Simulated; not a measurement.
# Cs2Sb: from a guess to a relaxed structure, part 2 of 2

Where does this trial cell of Cs2Sb go when cell and atoms are let free?

DFT PBE, scalar-relativistic, plane waves, PAW.

## (4) Final relaxation

The end of the coarse run is made exact in the group found at a tolerance of 0.06 Å and reduced to its primitive cell.

Contents of input.yaml:

```yaml
crystal:
  lattice:
    - [6.0478101604, 0.0, 0.0]
    - [0.0, 6.0478101604, 0.0]
    - [0.0, 0.0, 6.6354816989]
  atoms:
    - { symbol: Cs, position: [0.5, 0.5, 0.0] }
    - { symbol: Cs, position: [0.0, 0.0, 0.0] }
    - { symbol: Sb, position: [0.0, 0.0, 0.5] }
basis:
  ecutwfc: 420
kpoints:
  mp_grid: { grid: [8, 8, 8] }
hamiltonian:
  xc: pbe
scf:
  occupations: { method: gaussian, width: 0.1 }
output:
  forces: true
  stress: true
  eigenvalues: true
relax:
  adjacent_minimum: "off"
  f_tol: 0.01
  max_steps: 80
  cell: { stress_tol: 0.05 }
```

Command:

```bash
$ dft run input.yaml --threads 1 --pin off --max-ram 2560MiB --backend cpu --events-out ev --progress --plain --runs-dir out
```

Output:

```text
Warning: RAYON_NUM_THREADS=1 ignored (pool sized by the plan → 1); use --threads N
[... 9 set-up lines as earlier in the session ...]
Crystal: 3 atoms, lattice volume = 242.699 Å³
Basis set: ecut = 420 eV, 4707 PW (Γ), exchange–correlation on 90×90×90 points (8 copies of the dense FFT grid, shifted against one another)
Bands: 21, of which v1, the nominal top of the filled ones, is band 17 counted from 1 (16 counted from 0)
[... 1 set-up line as earlier in the session ...]
Space group: P4/mmm (ITA 123), of the structure as read, at distance tolerance 6.2e-5 Å
k-points: 75 of 512
[... 8 set-up lines as earlier in the session ...]
SCF iter   1: F=—  HF=-17824.821494 eV  |F-HF|=—  |Δ(HF+E_count)|=         —  Δρ=1.91e-3  dr2=3.65e-2  ethr=1.77e-3  ⟨swp⟩=8.7  Hψ=8720  notcnv=0
preconditioner: auto → LDOS  [metal: Δε(μ)=0.022 eV  Ē_g=9.086 eV  σ=0.100 eV  W_gap=0.12  n_scr=28 (ndim 8)  ℏωp=10.4 eV  f_vac=0.134  D(μ)=3.03/eV (n_scr^D=18)  β→1.0]
SCF iter   2: F=—  HF=-17824.824933 eV  |F-HF|=—  |Δ(HF+E_count)|=   3.44e-3  Δρ=7.67e-4  dr2=6.34e-3  ethr=1.10e-4  ⟨swp⟩=2.4  Hψ=3115  notcnv=0  defer=5
SCF iter   3: F=—  HF=-17824.823879 eV  |F-HF|=—  |Δ(HF+E_count)|=   1.05e-3  Δρ=1.93e-4  dr2=2.01e-4  ethr=1.92e-5  ⟨swp⟩=2.2  Hψ=1944  notcnv=0  defer=5
SCF iter   4: F=—  HF=-17824.823980 eV  |F-HF|=—  |Δ(HF+E_count)|=   1.01e-4  Δρ=8.27e-5  dr2=4.17e-5  ethr=6.09e-7  ⟨swp⟩=2.4  Hψ=2637  notcnv=0  defer=5
SCF iter   5: F=—  HF=-17824.823961 eV  |F-HF|=—  |Δ(HF+E_count)|=   1.93e-5  Δρ=2.79e-5  dr2=1.63e-6  ethr=1.26e-7  ⟨swp⟩=2.0  Hψ=2816  notcnv=0  defer=5
SCF iter   6: F=—  HF=-17824.823962 eV  |F-HF|=—  |Δ(HF+E_count)|=   1.18e-6  Δρ=7.34e-6  dr2=1.45e-7  ethr=4.95e-9  ⟨swp⟩=2.0  Hψ=2841  notcnv=0  defer=5
SCF iter   7: F=-17824.823962 eV  HF=-17824.823962 eV  |F-HF|=1.72e-8  |Δ(HF+E_count)|=   2.93e-7  Δρ=1.48e-6  dr2=1.36e-8  ethr=3.03e-10  ⟨swp⟩=7.6  Hψ=7833  notcnv=0
SCF 1 converged in 7 iterations: F = -17824.823962 eV  dr2 = 1.36e-8
relax step   1: F+E_penalty+E_count = -17824.82396204 eV  Δ(F+E_penalty+E_count) = +0.000e0 eV  max|allowed force component| = 8.530e-30 eV/Å  Δτ_max = 0.0000 Å  P = -0.002 GPa  Ω = 242.699 Å³  (7 SCF iters, dr2 threshold 1.00e-7 eV, accepted)
Crystal: 3 atoms, lattice volume = 243.340 Å³
Basis set: ecut = 420 eV, 4729 PW (Γ), exchange–correlation on 90×90×90 points (8 copies of the dense FFT grid, shifted against one another)
[... 2 set-up lines as earlier in the session ...]
iter 1 solved again at ethr=1.95e-5 eV; its pass at ethr=3.10e-3 eV (dr2=6.43e-3 eV) is discarded
SCF iter   1: F=—  HF=-17824.846207 eV  |F-HF|=—  |Δ(HF+E_count)|=         —  Δρ=7.06e-4  dr2=6.30e-3  ethr=1.95e-5  ⟨swp⟩=2.0  Hψ=9925  notcnv=0
preconditioner: auto → LDOS  [metal: Δε(μ)=0.031 eV  Ē_g=2.102 eV  σ=0.100 eV  W_gap=0.18  n_scr=28 (ndim 8)  ℏωp=5.3 eV  f_vac=0.109  D(μ)=2.66/eV (n_scr^D=6)  β→1.0]
SCF iter   2: F=—  HF=-17824.844898 eV  |F-HF|=—  |Δ(HF+E_count)|=   1.31e-3  Δρ=1.98e-4  dr2=3.32e-4  ethr=1.91e-5  ⟨swp⟩=2.0  Hψ=1833  notcnv=0
SCF iter   3: F=—  HF=-17824.844893 eV  |F-HF|=—  |Δ(HF+E_count)|=   4.99e-6  Δρ=8.66e-5  dr2=5.36e-5  ethr=1.01e-6  ⟨swp⟩=2.6  Hψ=2735  notcnv=0
SCF iter   4: F=—  HF=-17824.844873 eV  |F-HF|=—  |Δ(HF+E_count)|=   2.04e-5  Δρ=2.95e-5  dr2=3.22e-6  ethr=1.62e-7  ⟨swp⟩=2.9  Hψ=2405  notcnv=0
SCF iter   5: F=-17824.844874 eV  HF=-17824.844874 eV  |F-HF|=1.25e-8  |Δ(HF+E_count)|=   1.08e-6  Δρ=8.20e-6  dr2=2.16e-7  ethr=9.09e-10  ⟨swp⟩=8.6  Hψ=8645  notcnv=0
SCF 2 converged in 5 iterations: F = -17824.844874 eV  dr2 = 2.16e-7
relax step   2: F+E_penalty+E_count = -17824.84487413 eV  Δ(F+E_penalty+E_count) = -2.091e-2 eV  max|allowed force component| = 4.207e-30 eV/Å  Δτ_max = 0.0000 Å  P = +0.092 GPa  Ω = 243.340 Å³  energy of the carried Pulay correction = -1.465e-5 eV  (5 SCF iters, dr2 threshold 3.00e-7 eV, accepted)
Crystal: 3 atoms, lattice volume = 249.658 Å³
Basis set: ecut = 420 eV, 4857 PW (Γ), exchange–correlation on 90×90×90 points (8 copies of the dense FFT grid, shifted against one another)
iter 1 solved again at ethr=8.82e-5 eV; its pass at ethr=3.10e-3 eV (dr2=2.91e-2 eV) is discarded
SCF iter   1: F=—  HF=-17824.870054 eV  |F-HF|=—  |Δ(HF+E_count)|=         —  Δρ=1.56e-3  dr2=3.08e-2  ethr=8.82e-5  ⟨swp⟩=2.0  Hψ=10235  notcnv=0
preconditioner: auto → LDOS  [metal: Δε(μ)=0.022 eV  Ē_g=9.133 eV  σ=0.100 eV  W_gap=0.12  n_scr=26 (ndim 8)  ℏωp=10.2 eV  f_vac=0.138  D(μ)=2.46/eV (n_scr^D=6)  β→1.0]
SCF iter   2: F=—  HF=-17824.863715 eV  |F-HF|=—  |Δ(HF+E_count)|=   6.34e-3  Δρ=6.53e-4  dr2=4.44e-3  ethr=8.82e-5  ⟨swp⟩=2.0  Hψ=1845  notcnv=0
SCF iter   3: F=—  HF=-17824.863179 eV  |F-HF|=—  |Δ(HF+E_count)|=   5.36e-4  Δρ=2.12e-4  dr2=3.12e-4  ethr=1.35e-5  ⟨swp⟩=2.1  Hψ=1977  notcnv=0
SCF iter   4: F=—  HF=-17824.863187 eV  |F-HF|=—  |Δ(HF+E_count)|=   7.92e-6  Δρ=6.69e-5  dr2=1.38e-5  ethr=9.47e-7  ⟨swp⟩=2.3  Hψ=2097  notcnv=0
SCF iter   5: F=—  HF=-17824.863175 eV  |F-HF|=—  |Δ(HF+E_count)|=   1.19e-5  Δρ=1.36e-5  dr2=7.15e-7  ethr=4.18e-8  ⟨swp⟩=2.0  Hψ=2822  notcnv=0
SCF iter   6: F=-17824.863175 eV  HF=-17824.863176 eV  |F-HF|=2.26e-8  |Δ(HF+E_count)|=   5.94e-7  Δρ=3.87e-6  dr2=1.00e-7  ethr=9.09e-10  ⟨swp⟩=8.8  Hψ=8550  notcnv=0
SCF 3 converged in 6 iterations: F = -17824.863175 eV  dr2 = 1.00e-7
relax step   3: F+E_penalty+E_count = -17824.86317549 eV  Δ(F+E_penalty+E_count) = -1.830e-2 eV  max|allowed force component| = 8.487e-29 eV/Å  Δτ_max = 0.0000 Å  P = +0.269 GPa  Ω = 249.658 Å³  energy of the carried Pulay correction = -1.567e-4 eV  (6 SCF iters, dr2 threshold 3.00e-7 eV, accepted)
Crystal: 3 atoms, lattice volume = 255.483 Å³
Basis set: ecut = 420 eV, 4993 PW (Γ), exchange–correlation on 90×90×90 points (8 copies of the dense FFT grid, shifted against one another)
iter 1 solved again at ethr=3.93e-6 eV; its pass at ethr=3.10e-3 eV (dr2=1.30e-3 eV) is discarded
SCF iter   1: F=—  HF=-17824.870449 eV  |F-HF|=—  |Δ(HF+E_count)|=         —  Δρ=4.24e-4  dr2=1.66e-3  ethr=3.93e-6  ⟨swp⟩=2.3  Hψ=10483  notcnv=0
preconditioner: auto → LDOS  [metal: Δε(μ)=0.021 eV  Ē_g=9.101 eV  σ=0.100 eV  W_gap=0.12  n_scr=26 (ndim 8)  ℏωp=10.1 eV  f_vac=0.165  D(μ)=2.54/eV (n_scr^D=6)  β→1.0]
SCF iter   2: F=—  HF=-17824.870200 eV  |F-HF|=—  |Δ(HF+E_count)|=   2.49e-4  Δρ=1.86e-4  dr2=3.30e-4  ethr=3.93e-6  ⟨swp⟩=2.1  Hψ=2833  notcnv=0
SCF iter   3: F=—  HF=-17824.870159 eV  |F-HF|=—  |Δ(HF+E_count)|=   4.13e-5  Δρ=6.25e-5  dr2=1.98e-5  ethr=1.00e-6  ⟨swp⟩=2.0  Hψ=2819  notcnv=0
SCF iter   4: F=—  HF=-17824.870142 eV  |F-HF|=—  |Δ(HF+E_count)|=   1.76e-5  Δρ=1.84e-5  dr2=1.02e-6  ethr=6.00e-8  ⟨swp⟩=2.0  Hψ=2817  notcnv=0
SCF iter   5: F=-17824.870142 eV  HF=-17824.870142 eV  |F-HF|=7.95e-9  |Δ(HF+E_count)|=   8.16e-7  Δρ=3.73e-6  dr2=4.36e-8  ethr=9.09e-10  ⟨swp⟩=8.4  Hψ=8168  notcnv=0
SCF 4 converged in 5 iterations: F = -17824.870142 eV  dr2 = 4.36e-8
relax step   4: F+E_penalty+E_count = -17824.87014235 eV  Δ(F+E_penalty+E_count) = -6.967e-3 eV  max|allowed force component| = 7.709e-29 eV/Å  Δτ_max = 0.0000 Å  P = +0.177 GPa  Ω = 255.483 Å³  energy of the carried Pulay correction = -2.844e-4 eV  (5 SCF iters, dr2 threshold 3.00e-7 eV, accepted)
Crystal: 3 atoms, lattice volume = 270.535 Å³
Basis set: ecut = 420 eV, 5329 PW (Γ), exchange–correlation on 90×90×90 points (8 copies of the dense FFT grid, shifted against one another)
iter 1 solved again at ethr=3.66e-5 eV; its pass at ethr=3.10e-3 eV (dr2=1.21e-2 eV) is discarded
SCF iter   1: F=—  HF=-17824.880005 eV  |F-HF|=—  |Δ(HF+E_count)|=         —  Δρ=1.17e-3  dr2=1.50e-2  ethr=3.66e-5  ⟨swp⟩=2.2  Hψ=10477  notcnv=0
eigensolver tolerance schedule calibrated: the retry pair's looser diagonalisation under-reported the residual by θ = 0.19 (0.10/decade); ethr = c·dr2/N_el runs at the constant in force after the calibration composes with the one it found (an armed cap, an earlier calibration), c = 9.8e-2
preconditioner: auto → LDOS  [metal: Δε(μ)=0.015 eV  Ē_g=2.091 eV  σ=0.100 eV  W_gap=0.08  n_scr=26 (ndim 8)  ℏωp=5.0 eV  f_vac=0.201  D(μ)=2.74/eV (n_scr^D=6)  β→1.0]
SCF iter   2: F=—  HF=-17824.877588 eV  |F-HF|=—  |Δ(HF+E_count)|=   2.42e-3  Δρ=5.21e-4  dr2=3.02e-3  ethr=3.66e-5  ⟨swp⟩=2.4  Hψ=2857  notcnv=0
SCF iter   3: F=—  HF=-17824.877213 eV  |F-HF|=—  |Δ(HF+E_count)|=   3.74e-4  Δρ=1.74e-4  dr2=1.79e-4  ethr=8.95e-6  ⟨swp⟩=2.3  Hψ=2745  notcnv=0
SCF iter   4: F=—  HF=-17824.877226 eV  |F-HF|=—  |Δ(HF+E_count)|=   1.29e-5  Δρ=5.39e-5  dr2=9.53e-6  ethr=5.30e-7  ⟨swp⟩=2.0  Hψ=2818  notcnv=0
SCF iter   5: F=—  HF=-17824.877233 eV  |F-HF|=—  |Δ(HF+E_count)|=   6.80e-6  Δρ=1.07e-5  dr2=3.91e-7  ethr=2.82e-8  ⟨swp⟩=2.0  Hψ=2827  notcnv=0
SCF iter   6: F=-17824.877233 eV  HF=-17824.877233 eV  |F-HF|=1.82e-8  |Δ(HF+E_count)|=   2.61e-7  Δρ=1.69e-6  dr2=1.19e-8  ethr=5.55e-10  ⟨swp⟩=8.9  Hψ=8623  notcnv=0
SCF 5 converged in 6 iterations: F = -17824.877233 eV  dr2 = 1.19e-8
relax step   5: F+E_penalty+E_count = -17824.87723347 eV  Δ(F+E_penalty+E_count) = -7.091e-3 eV  max|allowed force component| = 8.283e-30 eV/Å  Δτ_max = 0.0000 Å  P = +0.014 GPa  Ω = 270.535 Å³  energy of the carried Pulay correction = -6.009e-4 eV  (6 SCF iters, dr2 threshold 1.87e-7 eV, accepted)
[... 1 set-up line as earlier in the session ...]
iter 1 solved again at ethr=6.96e-7 eV; its pass at ethr=3.10e-3 eV (dr2=2.30e-4 eV) is discarded
SCF iter   1: F=—  HF=-17824.877970 eV  |F-HF|=—  |Δ(HF+E_count)|=         —  Δρ=3.03e-5  dr2=2.88e-7  ethr=6.96e-7  ⟨swp⟩=3.4  Hψ=13159  notcnv=0
eigensolver tolerance schedule: the retry pair's looser diagonalisation over-reported the residual by 797.27 of it (diagonalisation noise at 0.22 of the residual, at the tolerance the schedule requests for it); recorded, not acted on — ethr = c·dr2/N_el stays at c = 1.0e-1
preconditioner: auto → LDOS  [metal: Δε(μ)=0.015 eV  Ē_g=2.040 eV  σ=0.100 eV  W_gap=0.08  n_scr=26 (ndim 8)  ℏωp=5.0 eV  f_vac=0.194  D(μ)=2.73/eV (n_scr^D=6)  β→1.0]
SCF iter   2: F=—  HF=-17824.877957 eV  |F-HF|=—  |Δ(HF+E_count)|=   1.29e-5  Δρ=3.95e-6  dr2=5.56e-8  ethr=8.72e-10  ⟨swp⟩=3.0  Hψ=3364  notcnv=0
SCF iter   3: F=—  HF=-17824.877957 eV  |F-HF|=—  |Δ(HF+E_count)|=   2.13e-8  Δρ=8.68e-7  dr2=2.28e-9  ethr=1.69e-10  ⟨swp⟩=2.0  Hψ=2820  notcnv=0
SCF iter   4: F=—  HF=-17824.877957 eV  |F-HF|=—  |Δ(HF+E_count)|=   2.05e-9  Δρ=1.81e-7  dr2=9.35e-11  ethr=6.92e-12  ⟨swp⟩=2.0  Hψ=2823  notcnv=0
SCF iter   5: F=-17824.877957 eV  HF=-17824.877957 eV  |F-HF|=0.00e0  |Δ(HF+E_count)|=  8.73e-11  Δρ=6.41e-8  dr2=2.83e-11  ethr=1.00e-12  ⟨swp⟩=8.9  Hψ=9145  notcnv=0
SCF 6 converged in 5 iterations: F = -17824.877957 eV  dr2 = 2.83e-11
relax step   6: F+E_penalty+E_count = -17824.87795696 eV  Δ(F+E_penalty+E_count) = -7.235e-4 eV  max|allowed force component| = 8.415e-30 eV/Å  Δτ_max = 0.0000 Å  P = +0.017 GPa  Ω = 270.535 Å³  stress off target by 1.82e-2 GPa  SCF on the basis re-selected at this cell (its energy is not comparable with the rows above)  (5 SCF iters)
basis re-selected at this cell: Δ(F+E_penalty+E_count) = -7.235e-4 eV, ΔP = +0.003 GPa vs the last step (what re-selecting the basis moved, of the pressure what is left beyond the Pulay correction that the steps carried, after the strain that the cell walked since its last selection, with what the two solves' SCF thresholds leave and, on support functions, any second-order correction that the steps lacked; it is no measure of the basis error at this ecutwfc). This SCF's stress stands 1.82e-2 GPa from its target on what of the cell is left free (relax.cell.stress_tol is 5.00e-2 GPa) and its largest allowed force component is 8.41e-30 eV/Å (relax.f_tol is 1.00e-2 eV/Å): within both
SCF converged after 5 iterations
Free energy (F): -17824.877957 eV
Harris-Foulkes:  -17824.877957 eV  (|F-HF|=0.00e0)
Internal energy: -17824.864283 eV  (E = F + TS)
E sigma→0 (E₀):  -17824.871120 eV
Entropy (-TS):   -0.013674 eV (-4.558 meV/atom)
Fermi energy:    2.091984 eV
--- Per-component energies (eV) ---
  E_band       = -445.090047
  E_kinetic    = 489.590063
  E_local      = -3404.213643  (includes V_loc(G=0)·N_el)
  E_nonlocal   = 422.306830
  E_hartree    = 1464.540879
  E_xc         = -484.723228
  E_vxc        = -345.993860  (∫ρ·V_xc dr)
  E_paw        = -14708.696940  (= ΣΔE_a)
  E_vpaw       = -535.861473  (= ΣTr[D̂ρ^β])
  E_aug_tail   = -0.000004  (compensation charges beyond the density's cutoff)
  E_ewald      = -1603.668241
  E_smearing   = -0.013674  (= −TS)
  E_closure    = 0.000000  (closes the sum)
  Σ components = -17824.877957   (vs F -17824.877957, Δ=0.00e0)
--- Forces (eV/Å), atoms counted from 1 ---
  atom   1  Cs     0.00000000     0.00000000     0.00000000
  atom   2  Cs     0.00000000     0.00000000     0.00000000
  atom   3  Sb     0.00000000     0.00000000     0.00000000
  max |Σ_I F_I| component: 1.26e-29 eV/Å
--- Stress (GPa, compression-positive) ---
        0.015963       0.000000       0.000000
        0.000000       0.015963       0.000000
        0.000000       0.000000       0.018207
  P = ⅓ Tr σ = 0.0167 GPa (0.167 kbar)
--- Band table (eV; the first three rows and the last of 75) ---
  k-point 0: bands = ["-25.7559", "-25.7021", "-25.7021", "-25.5874", "-25.5872", "-22.1420", "-20.7902", "-8.9752", "-8.9752", "-8.8153", "-7.7633", "-7.7307", "-7.7307", "-5.6276", "1.8290", "2.1771", "2.1771", "2.7985", "3.0463", "3.9727", "4.1941"]
  k-point 1: bands = ["-25.7557", "-25.7021", "-25.7021", "-25.5874", "-25.5872", "-22.1420", "-20.7906", "-8.9751", "-8.9751", "-8.8165", "-7.8238", "-7.7300", "-7.7300", "-5.4966", "1.8063", "2.1141", "2.1141", "2.5575", "3.0647", "3.9807", "4.2085"]
  k-point 2: bands = ["-25.7553", "-25.7021", "-25.7021", "-25.5874", "-25.5872", "-22.1420", "-20.7916", "-8.9748", "-8.9748", "-8.8194", "-7.9507", "-7.7281", "-7.7281", "-5.1868", "1.5381", "1.9793", "1.9793", "2.2885", "3.1114", "4.0003", "4.1891"]
  k-point 74: bands = ["-25.7548", "-25.7021", "-25.7021", "-25.5874", "-25.5872", "-22.1413", "-20.7931", "-8.9940", "-8.9940", "-8.8188", "-8.0975", "-7.7237", "-7.7237", "-4.7207", "1.0330", "1.4463", "1.4463", "3.5355", "3.7495", "4.5397", "4.5397"]
--- Relaxed structure (5 steps of the walk, 5 accepted, 1 SCFs on fresh bases) ---
  F+E_penalty+E_count = -17824.87795696 eV   max|allowed force component| = 8.415e-30 eV/Å   (the final SCF, on the basis selected at the relaxed cell)
  cell:  # Å, volume = 270.5351 Å³
    - [6.436070660199791, 0.0, 0.0]
    - [-3.734613930397373e-34, 6.436070660199791, 0.0]
    - [0.0, 0.0, 6.531035632648143]
  atoms:
    - { symbol: Cs, position: [0.5000000000000001, 0.5000000000000001, 0.0] }
    - { symbol: Cs, position: [1.1676529094214829e-34, 2.9854761888617463e-36, 0.0] }
    - { symbol: Sb, position: [1.1676529094214829e-34, 2.23910714164631e-35, 0.5] }
```

Wall time 2.2 min (1 thread of Intel Xeon Platinum 8488C (Sapphire Rapids), shared host); peak memory 0.72 GiB.

Relaxation path:

```csv
step,energy from step 1 (eV/cell),largest force component (eV/Å),pressure (GPa),volume (Å³)
1,0.0000,0.0000,0.00,242.70
2,-0.0209,0.0000,0.09,243.34
3,-0.0392,0.0000,0.27,249.66
4,-0.0462,0.0000,0.18,255.48
5,-0.0533,0.0000,0.01,270.54
6,-0.0540,0.0000,0.02,270.54
```

Step 1 is the start. Step 6 repeats the geometry before it on a plane-wave basis chosen anew for that cell, so its energy need not be comparable with the rows above.

|  | before | after | change |
| --- | --- | --- | --- |
| a (Å) | 6.048 | 6.436 | +6.4 % |
| b (Å) | 6.048 | 6.436 | +6.4 % |
| c (Å) | 6.635 | 6.531 | -1.6 % |
| volume (Å³/atom) | 80.90 | 90.18 | +11.5 % |
| shortest distance (Å) | 3.318 | 3.266 | -1.6 % |
| space group (0.01 Å) | P4/mmm | P4/mmm | same |

The run keeps the 16 symmetry operations of the start, so it could not have lowered the symmetry.

## (5) Relaxation repeated from the relaxed cell

Edit input.yaml of step 4 so:

```diff
@@ -2,5 +2,5 @@
   lattice:
-    - [6.0478101604, 0.0, 0.0]
-    - [0.0, 6.0478101604, 0.0]
-    - [0.0, 0.0, 6.6354816989]
+    - [6.4360706602, 0.0, 0.0]
+    - [0.0, 6.4360706602, 0.0]
+    - [0.0, 0.0, 6.5310356326]
   atoms:
```

Command:

```bash
$ dft run input.yaml --threads 1 --pin off --max-ram 2560MiB --backend cpu --events-out ev --progress --plain --runs-dir out
```

Output (excerpt; [...] marks lines left out):

```text
Warning: RAYON_NUM_THREADS=1 ignored (pool sized by the plan → 1); use --threads N
[...]
[... 4 set-up lines as earlier in the session ...]
[...]
Crystal: 3 atoms, lattice volume = 270.535 Å³
Basis set: ecut = 420 eV, 5329 PW (Γ), exchange–correlation on 90×90×90 points (8 copies of the dense FFT grid, shifted against one another)
Bands: 21, of which v1, the nominal top of the filled ones, is band 17 counted from 1 (16 counted from 0)
[... 1 set-up line as earlier in the session ...]
Space group: P4/mmm (ITA 123), of the structure as read, at distance tolerance 6.5e-5 Å
k-points: 75 of 512
[...]
SCF iter   1: F=—  HF=-17824.890966 eV  |F-HF|=—  |Δ(HF+E_count)|=         —  Δρ=2.49e-3  dr2=1.00e-1  ethr=1.77e-3  ⟨swp⟩=8.8  Hψ=8849  notcnv=0
[...]
Fermi energy:    2.091981 eV
[...]
--- Forces (eV/Å), atoms counted from 1 ---
  atom   1  Cs    -0.00000000    -0.00000000    -0.00000000
  atom   2  Cs    -0.00000000     0.00000000     0.00000000
  atom   3  Sb     0.00000000    -0.00000000     0.00000000
[...]
--- Stress (GPa, compression-positive) ---
        0.015965       0.000000       0.000000
        0.000000       0.015965       0.000000
        0.000000       0.000000       0.018203
  P = ⅓ Tr σ = 0.0167 GPa (0.167 kbar)
--- Band table (eV; the first three rows and the last of 75) ---
[... band rows left out ...]
[...]
--- Relaxed structure (1 steps of the walk, 1 accepted, 1 SCFs on fresh bases) ---
  F+E_penalty+E_count = -17824.87795696 eV   max|allowed force component| = 8.605e-29 eV/Å   (the final SCF, on the basis selected at the relaxed cell)
  cell:  # Å, volume = 270.5351 Å³
    - [6.4360706602, 0.0, 0.0]
    - [0.0, 6.4360706602, 0.0]
    - [0.0, 0.0, 6.5310356326]
  atoms:
    - { symbol: Cs, position: [0.49999999999999994, 0.49999999999999994, 0.0] }
    - { symbol: Cs, position: [0.0, 0.0, 0.0] }
    - { symbol: Sb, position: [0.0, 0.0, 0.5] }
```

Run time: 59 s. Hardware: 1 thread of Intel Xeon Platinum 8488C (Sapphire Rapids), shared host; peak memory 0.75 GiB.

Step by step:

| step | E - E(step 1) (eV/cell) | largest force component (eV/Å) | pressure (GPa) | volume (Å³) |
| --- | --- | --- | --- | --- |
| 1 | 0.0000 | 0.0000 | 0.02 | 270.54 |
| 2 | 0.0000 | 0.0000 | 0.02 | 270.54 |

Step 1 is the start. Step 2 repeats the geometry before it on a plane-wave basis chosen anew for that cell, so its energy need not be comparable with the rows above.

|  | before | after | change |
| --- | --- | --- | --- |
| a (Å) | 6.436 | 6.436 | 0.0 % |
| b (Å) | 6.436 | 6.436 | 0.0 % |
| c (Å) | 6.531 | 6.531 | 0.0 % |
| volume (Å³/atom) | 90.18 | 90.18 | 0.0 % |
| shortest distance (Å) | 3.266 | 3.266 | 0.0 % |
| space group (0.01 Å) | P4/mmm | P4/mmm | same |

The run keeps the 16 symmetry operations of the start, so it could not have lowered the symmetry.

## (6) The same system, input altered

Edit input.yaml of step 5 so:

```diff
@@ -10,3 +10,3 @@
 basis:
-  ecutwfc: 420
+  ecutwfc: "400 K"
 kpoints:
@@ -17,6 +17,7 @@
   occupations: { method: gaussian, width: 0.1 }
+  max_iter: 80
 output:
   forces: true
+  eigenvalues: true
   stress: true
-  eigenvalues: true
 relax:
```

Command:

```bash
$ dft run input.yaml --threads 1 --pin off --max-ram 2560MiB --backend cpu --events-out ev --progress --plain --runs-dir out
```

Output:

```text
Error: inconsistent input (basis.ecutwfc, kpoints): the smallest per-k basis holds n_pw = 0 plane waves (k-point 1, counted from 0 among those solved) but the deck needs at least 18 band(s) per channel, and no run solves more bands than the smallest per-k basis has plane waves; raise basis.ecutwfc until the smallest per-k basis, which caps the automatic band count, holds at least 18 plane waves
```

Wall time 0.12 s (1 thread of Intel Xeon Platinum 8488C (Sapphire Rapids), shared host); peak memory 0.1 GiB.

## (7) What went wrong

The run ended at the input check. It says: «inconsistent input (basis.ecutwfc, kpoints): the smallest per-k basis holds n_pw = 0 plane waves (k-point 1, counted from 0 among those solved) but the deck needs at least 18 band(s) per channel ...»

In the input, basis.ecutwfc is 400 K. A slip in the unit of the value. At this value the smallest basis holds 0 plane waves, fewer than the 18 bands to be solved.

The cure: set basis.ecutwfc to 420.

## (8) Results

The summary covers parts 1 to 2. Changes of volume or cell count from the first structure of part 1.

```
                              quantity                                                                      value
symmetry at the end (tolerance 0.05 Å)                                               space group P4/mmm (No. 123)
                     conventional cell  a = 6.436 Å, b = 6.436 Å, c = 6.531 Å, α = 90.00°, β = 90.00°, γ = 90.00°
                                volume                                                              90.18 Å³/atom
              energy over the elements                                                              +0.38 eV/atom
                       gap on the mesh                                                               none (metal)
```

In words: The space group P4/mmm (No. 123) is kept, and the volume per atom grows by 68.4 % from the first guess. With a positive formation energy it can't be a ground state. No finished test with a distortion of lower symmetry is shown, so the end may be a saddle point. The runs treat Sb without spin-orbit coupling.
